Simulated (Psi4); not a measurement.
**AlH2Br (SMILES [H][Al]([H])[Br]) at 3 levels**

We compute a comparison of 3 runs (SVWN5/LANL2DZ, TPSSh/def2-SVP, UB97-3c/def2-mTZVP) of AlH2Br. 

Program for the calculation: Psi4 1.11.

1 further run of the same task is left out (set aside as unsound or not needed).

### Step 1. The system as given

The species is AlH2Br (4 atoms), meant as a singlet with charge 0. As SMILES, `[H][Al]([H])[Br]`. The shape comes from GFN2-xTB, which is rough for such elements, and wasn't checked as a minimum.

Bond lengths: Al1–Br4 2.240 Å, Al1–H2 1.534 Å, Al1–H3 1.534 Å. Angles: H2–Al1–Br4 120.8°, H3–Al1–Br4 120.8°, H2–Al1–H3 118.4°.

### Step 2. Energy and forces at SVWN5/LANL2DZ (core potential, Cartesian functions) (run 1)

The input, albrh2.xyz:

```xyz
4
AlBrH2
Al     0.085960     0.143320     0.001240
H      1.619870     0.141230     0.011920
H     -0.640600     1.494120    -0.021230
Br    -1.065230    -1.778670     0.008060
```

The input, calc.py:

```python
import psi4

psi4.set_memory(1600000000)
psi4.set_num_threads(1)
psi4.set_output_file('psi4.out', False)

with open('albrh2.xyz') as f:
    atoms = ''.join(f.readlines()[2:])
geom = psi4.geometry('0 1\n' + atoms + '')

options = {'basis': 'LANL2DZ', 'scf_type': 'pk', 'soscf': True}
psi4.set_options(options)

e = psi4.gradient('scf', dft_functional={"name": "SVWN5", "x_functionals": {"LDA_X": {}}, "c_functionals": {"LDA_C_VWN": {}}}, molecule=geom)
print('gradient / Eh bohr^-1')
print(e.np.round(6))
```

Run with:

```sh
$ python calc.py
```

psi4.out:

```text
[...]
    !!!  WARNING: ECP capability is in beta. Please check occupations closely.  !!!
[...]
  Running in c1 symmetry.
[...]
  Nuclear repulsion =    9.475464085634947
[...]
  Multiplicity = 1
[...]
  Nalpha       = 6
  Nbeta        = 6
[...]
    Number of basis functions: 20
[...]
   @RKS iter   1:   -16.23488855577572   -1.21705e+00   1.14718e-02 DIIS/ADIIS
[...]
   @RKS iter   6:   -16.28296745646615   -1.21808e-09   9.08291e-09 SOKS, nmicro=conv
[...]
    Orbital Energies [Eh]
    ---------------------
    Doubly Occupied:
       1A     -0.709590     2A     -0.406527     3A     -0.317407
       4A     -0.306926     5A     -0.286614     6A     -0.258948
[...]
  @RKS Final Energy:   -16.28296745646615
   => Energetics <=
    Nuclear Repulsion Energy =              9.4754640856349468
    One-Electron Energy =                 -44.2396477782890969
    Two-Electron Energy =                  22.3790990360218167
    DFT Exchange-Correlation Energy =      -3.8978827998338215
    Empirical Dispersion Energy =           0.0000000000000000
    VV10 Nonlocal Energy =                  0.0000000000000000
    Total Energy =                        -16.2829674564661531
[...]
  -Total Gradient:
     Atom            X                  Y                   Z
    ------   -----------------  -----------------  -----------------
       1       -0.008974346197    -0.015010152705     0.000146239390
       2       -0.024612601854     0.004509569033    -0.000292636160
       3        0.015590424046    -0.019563806768     0.000297054176
       4        0.017990237172     0.030053790121    -0.000151090780
[...]
```

On the terminal:

```text
gradient / Eh bohr^-1
[[-0.008974 -0.01501   0.000146]
 [-0.024613  0.00451  -0.000293]
 [ 0.01559  -0.019564  0.000297]
 [ 0.01799   0.030054 -0.000151]]
```

Wall time 4.8 s (1 thread of AMD EPYC 7R43 (Zen 3), shared host); peak memory 0.21 GiB.

### Step 3. The energy at TPSSh/def2-SVP (run 2)

The input, albrh2.inp:

```
memory 1.6 GB

molecule {
  0 1
  Al     0.085960     0.143320     0.001240
  H      1.619870     0.141230     0.011920
  H     -0.640600     1.494120    -0.021230
  Br    -1.065230    -1.778670     0.008060
  symmetry c1
  no_reorient
  no_com
}

set basis def2-SVP
set reference rks
set puream true
set e_convergence 1e-09
set d_convergence 1e-08
set scf_type pk
set dft_radial_points 99
set dft_spherical_points 590

E, wfn = energy('tpssh', return_wfn=True)
oeprop(wfn, 'MULLIKEN_CHARGES', 'QUADRUPOLE', 'DIPOLE', title='TPSSH')
```

Run with:

```sh
$ psi4 albrh2.inp albrh2.out -n 1
```

albrh2.out:

```text
[...]
  Running in c1 symmetry.
[...]
  Nuclear repulsion =  127.863678834309823
[...]
  Multiplicity = 1
[...]
  Nalpha       = 25
  Nbeta        = 25
[...]
    Number of basis functions: 60
[...]
   @RKS iter   1: -2817.04962746574256   -1.36235e+00   2.31931e-02 ADIIS/DIIS
[...]
   @RKS iter   9: -2817.37983458701001   -3.13776e-11   9.83451e-09 DIIS
[...]
  @RKS Final Energy: -2817.37983458701001
   => Energetics <=
    Nuclear Repulsion Energy =            127.8636788343098232
    One-Electron Energy =               -4174.9890671533212299
    Two-Electron Energy =                1329.5952670741321526
    DFT Exchange-Correlation Energy =     -99.8497133421304994
    Empirical Dispersion Energy =           0.0000000000000000
    VV10 Nonlocal Energy =                  0.0000000000000000
    Total Energy =                      -2817.3798345870100093
[...]
 Multipole Moments:
 ------------------------------------------------------------------------------------
     Multipole            Electronic (a.u.)      Nuclear  (a.u.)        Total (a.u.)
 ------------------------------------------------------------------------------------
 L = 1.  Multiply by 2.5417464519 to convert [e a0] to [Debye]
 Dipole X            :         66.6636633          -66.4924704            0.1711929
 Dipole Y            :        111.3160451         -111.0307451            0.2853000
 Dipole Z            :         -0.5426762            0.5459608            0.0032846
 Magnitude           :                                                    0.3327369
 L = 2.  Multiply by 1.3450342976 to convert [e a0^2] to [Debye ang]
 Quadrupole XX       :       -179.1882596          153.0038050          -26.1844546
 Quadrupole XY       :       -234.9283624          234.7833738           -0.1449887
[...]
```

Run time: 29 s. Hardware: 1 thread of AMD EPYC 7R43 (Zen 3), shared host; peak memory 0.94 GiB.

### Step 4. Energy and one-electron properties at UB97-3c/def2-mTZVP (density fitting, Cartesian functions, ddPCM chloroform) (run 3)

The input, input.json:

```json
{
  "schema_name": "qcschema_input",
  "schema_version": 1,
  "molecule": {
    "schema_name": "qcschema_molecule",
    "schema_version": 2,
    "symbols": ["Al", "H", "H", "Br"],
    "geometry": [0.16244086, 0.27083555, 0.00234326, 3.06111066, 0.26688602, 0.02252554, -1.21055856, 2.8234776, -0.04011889, -2.01299296, -3.36119917, 0.01523119],
    "molecular_charge": 0,
    "molecular_multiplicity": 1,
    "fix_symmetry": "c1"
  },
  "driver": "energy",
  "model": {
    "method": "b97-3c",
    "basis": "(auto)"
  },
  "keywords": {
    "reference": "uks",
    "puream": false,
    "level_shift": 0.3,
    "maxiter": 100,
    "ddx": true,
    "ddx_model": "pcm",
    "ddx_solvent": "chloroform",
    "ddx_radii_set": "uff",
    "scf_properties": ["DIPOLE", "ESP_AT_NUCLEI", "MULLIKEN_CHARGES", "QUADRUPOLE", "LOWDIN_CHARGES"]
  }
}
```

Run with:

```sh
$ psi4 --qcschema input.json -n 1 --memory 1600MB
```

stdout:

```text
[...]
  Running in c1 symmetry.
[...]
  Nuclear repulsion =  127.863678716053428
[...]
  Multiplicity = 1
[...]
  Nalpha       = 25
  Nbeta        = 25
[...]
    Number of basis functions: 68
[...]
   @DF-UKS iter   1: -2818.23509338204803   -1.27046e+00   2.49193e-02 ADIIS/DIIS/SHIFT
[...]
   @DF-UKS iter   8: -2818.70297066068724   -4.21051e-08   3.08840e-07 DIIS
[...]
   @S^2 Observed:                5.684341886E-14
[...]
  @DF-UKS Final Energy: -2818.70297066068724
   => Energetics <=
    Nuclear Repulsion Energy =            127.8636787160534283
    One-Electron Energy =               -4177.1966567837052935
    Two-Electron Energy =                1342.3296771927252848
    DFT Exchange-Correlation Energy =    -111.6853001541848158
    Empirical Dispersion Energy =          -0.0108723477952607
    VV10 Nonlocal Energy =                  0.0000000000000000
    DD Solvation Energy =                 -0.0034972837809084
    Total Energy =                      -2818.7029706606872423
[...]
  Mulliken Charges: (a.u.)
   Center  Symbol    Alpha    Beta     Spin     Total
       1    AL     6.12680  6.12680  0.00000  0.74641
       2     H     0.59449  0.59449  0.00000 -0.18898
       3     H     0.59454  0.59454  0.00000 -0.18909
       4    BR    17.68417 17.68417  0.00000 -0.36834
   Total alpha = 25.00000, Total beta = 25.00000, Total charge =  0.00000
  Lowdin Charges: (a.u.)
   Center  Symbol    Alpha    Beta     Spin     Total
       1    AL     6.18035  6.18035  0.00000  0.63930
       2     H     0.58721  0.58721  0.00000 -0.17442
[...]
```

The result, in JSON:

```text
{
 "driver": "energy",
 "model": {
  "method": "b97-3c",
  "basis": "(auto)"
 },
 "success": true,
 "return_result": -2818.7029706606872,
 "properties": {
  "calcinfo_nbasis": 68,
  "calcinfo_nmo": 68,
  "calcinfo_nalpha": 25,
  "calcinfo_nbeta": 25,
  "calcinfo_natom": 4,
  "nuclear_repulsion_energy": 127.86367871605343,
  "return_energy": -2818.7029706606872,
  "scf_one_electron_energy": -4177.196656783705,
  "scf_two_electron_energy": 1342.3296771927253,
  "scf_xc_energy": -111.68530015418482,
  "scf_dispersion_correction_energy": -0.010872347795260735,
  "scf_dipole_moment": [0.25367930607038236, 0.4235065687344166, 0.0031464790326011308],
  "scf_total_energy": -2818.7029706606872,
  "scf_iterations": 8
 }
}
```

Wall time 11 s (1 thread of AMD EPYC 7R43 (Zen 3), shared host); peak memory 0.38 GiB.

Atomic charges (e):

| atom | Löwdin | Mulliken |
| --- | --- | --- |
| Al1 | +0.639 | +0.746 |
| H2 | -0.174 | -0.189 |
| H3 | -0.180 | -0.189 |
| Br4 | -0.285 | -0.368 |

### Step 5. The series

| run | level | task | core potential | energy (Eh) | dipole moment (D) | HOMO energy (eV) | LUMO energy (eV) | wall time |
| --- | --- | --- | --- | --- | --- | --- | --- | --- |
| 1 | SVWN5/LANL2DZ (core potential, Cartesian functions) | gradient | LANL2DZ | -16.282967 | 1.56 | -7.05 | -2.81 | 4.8 s |
| 2 | TPSSh/def2-SVP | energy | none | -2817.379835 | 0.85 | -7.66 | -1.96 | 29 s |
| 3 | UB97-3c/def2-mTZVP (density fitting, Cartesian functions, ddPCM chloroform) | properties | none | -2818.702971 | 1.25 | -7.06 | -2.09 | 11 s |

### Step 6. Results

| quantity | value |
| --- | --- |
| run 3: total energy | -2818.70297 Eh |
| run 3: dipole moment | 1.25 D |
| run 3: HOMO energy | -7.06 eV |
| run 3: LUMO energy | -2.09 eV |
| run 3: HOMO–LUMO gap | 4.97 eV |
| run 3: solvent term in the energy | -9.2 kJ/mol |

What this shows: The dipole moment (its size) runs from 0.85 D (TPSSh/def2-SVP) to 1.56 D (SVWN5/LANL2DZ). The two ends differ in method and basis and core potential. The HOMO–LUMO gap runs from 4.24 eV (SVWN5/LANL2DZ) to 5.70 eV (TPSSh/def2-SVP). Totals of different functionals can't be ranked against each other. Some runs of one species differ in core potentials or relativity; totals across that change don't compare. All runs together took 44 s, the longest 29 s.
